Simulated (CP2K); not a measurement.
# SiNH3ClO2 (SMILES [NH][Si](O)(O)Cl): GFN1-xTB

What is the vertical doublet–quartet gap of SiNH3ClO2 at GFN1-xTB? 

Program for the calculation: CP2K 2026.2.

4 further runs of the same task are left out: 2 that didn't finish, 2 set aside as unsound or not needed.

## Step 1: The system as given

SiNH3ClO2: 8 atoms, total charge 0, spin state doublet. SMILES: `[NH][Si](O)(O)Cl`. The coordinates come from a GFN2-xTB relaxation. This is one conformer, not always the lowest.

Bond lengths: N1–Si2 1.678 Å, Si2–O3 1.613 Å, Si2–O4 1.618 Å, Si2–Cl5 2.096 Å, N1–H6 1.006 Å, O3–H7 0.955 Å, O4–H8 0.953 Å. Angles: N1–Si2–O3 121.8°, N1–Si2–O4 114.0°, N1–Si2–Cl5 96.3°, O3–Si2–O4 107.5°, O3–Si2–Cl5 107.7°, O4–Si2–Cl5 108.1°, Si2–N1–H6 123.0°, Si2–O3–H7 120.3°, Si2–O4–H8 119.6°.

## Step 2: The energy at GFN1-xTB

molecule.xyz reads:

```xyz
8

N     -1.183170     0.702430     0.917150
Si     0.035940     0.048200    -0.032090
O      1.594620     0.249780     0.329770
O     -0.181420    -1.512350    -0.397990
Cl    -0.372640     1.182860    -1.746990
H     -1.074510     1.557360     1.436690
H      2.244660    -0.384490     0.034040
H     -1.063470    -1.843780    -0.540570
```

molecule.inp reads:

```
&GLOBAL
  PROJECT molecule
  RUN_TYPE ENERGY
  PRINT_LEVEL MEDIUM
&END GLOBAL

&FORCE_EVAL
  METHOD QS
  &DFT
    MULTIPLICITY 2
    SPIN_POLARIZED T
    &QS
      METHOD XTB
      EPS_DEFAULT 1.0E-10
      &XTB
        GFN_TYPE 1
        CHECK_ATOMIC_CHARGES F
      &END XTB
    &END QS
    &POISSON
      PERIODIC NONE
      POISSON_SOLVER ANALYTIC
    &END POISSON
    &SCF
      SCF_GUESS ATOMIC
      EPS_SCF 1.0E-07
      MAX_SCF 30
      &OT
        MINIMIZER DIIS
        PRECONDITIONER FULL_SINGLE_INVERSE
      &END OT
      &OUTER_SCF
        EPS_SCF 1.0E-07
        MAX_SCF 10
      &END OUTER_SCF
    &END SCF
    &PRINT
      &MOMENTS
        PERIODIC F
        REFERENCE COM
        MAX_MOMENT 1
      &END MOMENTS
      &MO_CUBES
        NLUMO 1
        NHOMO -1
        WRITE_CUBE F
      &END MO_CUBES
      &HIRSHFELD OFF
      &END HIRSHFELD
    &END PRINT
  &END DFT
  &SUBSYS
    &CELL
      ABC 19.4 19.4 19.2
      PERIODIC NONE
    &END CELL
    &TOPOLOGY
      COORD_FILE_NAME molecule.xyz
      COORD_FILE_FORMAT XYZ
      &CENTER_COORDINATES
      &END CENTER_COORDINATES
    &END TOPOLOGY
  &END SUBSYS
&END FORCE_EVAL
```

Command:

```
$ OMP_NUM_THREADS=1 cp2k.psmp -i molecule.inp -o molecule.out
```

The program printed:

```text
CP2K| version string:                                       CP2K version 2026.2
 CP2K| Input file name                                              molecule.inp

 GLOBAL| Basis set file name                                           BASIS_SET
 GLOBAL| Potential file name                                           POTENTIAL
 GLOBAL| Coordinate file name                                       molecule.xyz
 GLOBAL| Method name                                                        CP2K
 GLOBAL| Project name                                                   molecule
 GLOBAL| Run type                                                         ENERGY
 GLOBAL| FFT library                                                       FFTW3
 GLOBAL| Diagonalization library                                       ScaLAPACK
 GLOBAL| Global print level                                               MEDIUM
 GLOBAL| Total number of message passing processes                             1
 GLOBAL| Number of threads for this process                                    1
 GLOBAL| CPU model name                                 Intel(R) Xeon(R) 6975P-C

 CELL| Volume [angstrom^3]:                                          7226.112000
 CELL| Vector a [angstrom]:      19.400     0.000     0.000   |a| =    19.400000
 CELL| Vector b [angstrom]:       0.000    19.400     0.000   |b| =    19.400000
 CELL| Vector c [angstrom]:       0.000     0.000    19.200   |c| =    19.200000
 CELL| Angle (b,c), alpha [degree]:                                    90.000000
 CELL| Angle (a,c), beta  [degree]:                                    90.000000
 CELL| Angle (a,b), gamma [degree]:                                    90.000000
 CELL| Numerically orthorhombic:                                             YES
 CELL| Periodicity                                                          NONE

 GENERATE|  Preliminary Number of Bonds generated:                             0
 GENERATE|  Achieved consistency in connectivity generation.

 xTB| Parameter file                                             xTB1_parameters
 xTB| Basis expansion STO-NG                                                   6
 xTB| Basis expansion STO-NG for Hydrogen                                      4
 xTB| Repulsive pair potential accuracy                               0.1000E-09
 xTB| Repulsive enhancement factor                                      0.000000
 xTB| Halogen interaction potential                                            T
 xTB| Halogen interaction potential cutoff radius                         20.000
 xTB| Nonbonded interactions                                                   F
 xTB| vdW potential type:                                              DFTD3(BJ)
 xTB| D3 Dispersion: Parameter                                         dftd3.dat
 xTB| Huckel constants ks kp kd                        1.850     2.250     2.000
 xTB| Huckel constants ksp k2sh                                  2.080     2.850
 xTB| Mataga-Nishimoto exponent                                            2.000
 xTB| Repulsion potential exponent                                         1.500
 xTB| Coordination number scaling kcn(s) kcn(p) kc     0.006    -0.003    -0.005
 xTB| Electronegativity scaling                                           -0.007
 xTB| Halogen potential scaling kxr kx2                          1.300     0.440
 xTB| SCC mixer:                                                       AUTO
 xTB| tblite accuracy:                                                 1.000E+00
 xTB| tblite SCC mixer damping:                                            0.400
 xTB| tblite SCC mixer iterations:                                           250
 xTB| tblite SCC mixer memory:                                               250
 xTB| tblite SCC mixer solver:                                         GVD
 xTB| tblite SCC mixer omega0:                                         1.000E-02
 xTB| tblite SCC mixer min weight:                                     1.000E+00
 xTB| tblite SCC mixer max weight:                                     1.000E+05
 xTB| tblite SCC mixer weight factor:                                  1.000E-02

 vdW POTENTIAL|                                                   Pair Potential
 vdW POTENTIAL|          DFT-D3 (Version 3.1)
 vdW POTENTIAL|          Potential Form: S. Grimme et al, JCP 132: 154104 (2010)
 vdW POTENTIAL|          BJ Damping: S. Grimme et al, JCC 32: 1456 (2011)
 vdW POTENTIAL|          Cutoff Radius [Bohr]:                             15.00
 vdW POTENTIAL|          s6 Scaling Factor:                               1.0000
 vdW POTENTIAL|          a1 Damping Factor:                               0.6300
 vdW POTENTIAL|          s8 Scaling Factor:                               2.4000
 vdW POTENTIAL|          a2 Damping Factor:                               5.0000
 vdW POTENTIAL|          Cutoff for CN calculation:                   0.1000E-05

 ATOMIC KIND INFORMATION

  1. Atomic kind: N                                     Number of atoms:       1

     Orbital Basis Set                                           Nitrogen_STO-6G

       Number of orbital shell sets:                                           2
       Number of orbital shells:                                               2
       Number of primitive Cartesian functions:                               12
       Number of Cartesian basis functions:                                    4
       Number of spherical basis functions:                                    4
       Norm type:                                                              2

[... 152 lines left out ...]
  Step     Update method      Time    Convergence         Total energy    Change
[... 9 lines left out ...]
  Core Hamiltonian energy:                                    -20.67405589133480
  Repulsive potential energy:                                   0.12468826497430
  Electronic energy:                                            0.07804054905020
  DFTB3 3rd order energy:                                       0.00859425238840
  Dispersion energy:                                           -0.00281213419095
[... 2 lines left out ...]
  Total energy:                                               -20.46554495911285

  outer SCF iter =    1 RMS gradient =   0.35E-06 energy =        -20.4655449591

  ----------------------------------- OT ---------------------------------------
  Minimizer      : DIIS                : direct inversion
                                         in the iterative subspace
                                         using   7 DIIS vectors
                                         safer DIIS on
  Preconditioner : FULL_SINGLE_INVERSE : inversion of
                                         H + eS - 2*(Sc)(c^T*H*c+const)(Sc)^T
  Precond_solver : DEFAULT
  stepsize       :    0.08000000                  energy_gap     :    0.08000000
  eps_taylor     :   0.10000E-15                  max_taylor     :             4
  ----------------------------------- OT ---------------------------------------

  Step     Update method      Time    Convergence         Total energy    Change
  ------------------------------------------------------------------------------
     1 OT DIIS     0.80E-01    0.0     0.00000035       -20.4655449591 -2.87E-11
     2 OT DIIS     0.80E-01    0.0     0.00000033       -20.4655449592 -1.04E-11
     3 OT DIIS     0.80E-01    0.0     0.00000017       -20.4655449592 -7.14E-11
     4 OT DIIS     0.80E-01    0.0     0.00000013       -20.4655449592 -1.06E-11
     5 OT DIIS     0.80E-01    0.0     0.00000007       -20.4655449592 -9.79E-12

  *** SCF run converged in     5 steps ***

  Core Hamiltonian energy:                                    -20.67405595790351
  Repulsive potential energy:                                   0.12468826497430
  Electronic energy:                                            0.07804065153367
  DFTB3 3rd order energy:                                       0.00859421634270
  Dispersion energy:                                           -0.00281213419095
  Correction for halogen bonding:                               0.00000000000000

  Total energy:                                               -20.46554495924378

  outer SCF iter =    2 RMS gradient =   0.65E-07 energy =        -20.4655449592
  outer SCF loop converged in   2 iterations or   35 steps

 MULLIKEN POPULATION ANALYSIS

 # Atom  Element  Kind  Atomic population (alpha,beta)   Net charge  Spin moment
      1   N          1           3.068070     2.297822    -0.365893     0.770248
      2   Si         2           1.748380     1.694001     0.557618     0.054379
      3   O          3           3.253967     3.253392    -0.507359     0.000575
[... 4 lines of this table left out ...]
      8   H          5           0.318675     0.318519     0.362806     0.000156
 # Total charge and spin        16.000000    15.000000    -0.000000

 TB_DIPOLE| Dipole type                                             non-periodic
 TB_DIPOLE| Ref. Point [Bohr]      17.22571197      19.14239622      17.59275562
 TB_DIPOLE| Moment [a.u.]          -0.00836517      -0.36758759       0.01434058
 TB_DIPOLE| Moment [Debye]         -0.02126214      -0.93431436       0.03645011
 TB_DIPOLE| Derivative [a.u.]       0.00000000       0.00000000       0.00000000

 -------------------------------------------------------------------------------
 ----                             MULTIGRID INFO                            ----
 -------------------------------------------------------------------------------
 total grid count     :          5852              cutoff [a.u.]            1.00

 PW_GRID| Information for grid number                                          2
 PW_GRID| Cutoff [a.u.]                                                      1.0
 PW_GRID| spherical cutoff:                                                   NO
 PW_GRID|   Bounds   1             -9       8                Points:          18
 PW_GRID|   Bounds   2             -9       8                Points:          18
 PW_GRID|   Bounds   3             -9       8                Points:          18
 PW_GRID| Volume element (a.u.^3)   8.361         Volume (a.u.^3)     48764.2215
 PW_GRID| Grid span                                                    FULLSPACE

 POISSON| Solver                                                        ANALYTIC
 POISSON| Periodicity                                                       NONE

  Eigenvalues of the occupied subspace spin            1
 ---------------------------------------------
      -0.89070873     -0.76047656     -0.75673089     -0.71157490
      -0.62193004     -0.60772457     -0.55710873     -0.54252366
      -0.53202204     -0.52413745     -0.50477968     -0.47690702
      -0.45862463     -0.45334947     -0.41771588     -0.39462649
 Fermi Energy [eV] :  -10.738333

  Eigenvalues of the occupied subspace spin            2
 ---------------------------------------------
      -0.89070873     -0.76047656     -0.75673089     -0.71157490
      -0.62193004     -0.60772457     -0.55710873     -0.54252366
      -0.53202204     -0.52413745     -0.50477968     -0.47690702
      -0.45862463     -0.45334947     -0.41771588
 Fermi Energy [eV] :  -11.366627

 ENERGY| Total FORCE_EVAL ( QS ) energy [hartree]            -20.465544959243783

 MEMORY| Estimated peak process memory [MiB]                                 203

 -------------------------------------------------------------------------------
 ----                             MULTIGRID INFO                            ----
 -------------------------------------------------------------------------------
 total grid count     :         11598              cutoff [a.u.]            1.00

 -------------------------------------------------------------------------------
 -                                                                             -
 -                                T I M I N G                                  -
 -                                                                             -
 -------------------------------------------------------------------------------
 SUBROUTINE                       CALLS  ASD         SELF TIME        TOTAL TIME
                                MAXIMUM       AVERAGE  MAXIMUM  AVERAGE  MAXIMUM
 CP2K                                 1  1.0    0.006    0.006    0.605    0.605
 qs_energies                          1  2.0    0.000    0.000    0.536    0.536
 scf_env_do_scf                       1  3.0    0.000    0.000    0.526    0.526
 scf_env_do_scf_inner_loop           35  4.0    0.002    0.002    0.493    0.493
 qs_scf_new_mos                      35  5.0    0.000    0.000    0.465    0.465
 qs_scf_loop_do_ot                   35  6.0    0.000    0.000    0.465    0.465
 ot_scf_mini                         35  7.0    0.001    0.001    0.446    0.446
 dbcsr_multiply_generic            1672 10.1    0.026    0.026    0.408    0.408
 ot_mini                             35  8.0    0.000    0.000    0.297    0.297
 qs_ot_get_derivative                70  9.0    0.000    0.000    0.260    0.260
 make_m2s                          3344 11.1    0.013    0.013    0.201    0.201
 make_images                       3344 12.1    0.028    0.028    0.127    0.127
 qs_ot_get_derivative_taylor         39 10.0    0.001    0.001    0.124    0.124
 qs_ot_get_p                         74  7.9    0.000    0.000    0.099    0.099
 multiply_cannon                   1672 11.1    0.051    0.051    0.099    0.099
 -------------------------------------------------------------------------------

 -------------------------------------------------------------------------------
```

Wall time 1.6 s (1 thread of Intel Xeon 6975P-C (Granite Rapids), shared host); peak memory 0.19 GiB.

[end of part 1 of 2]
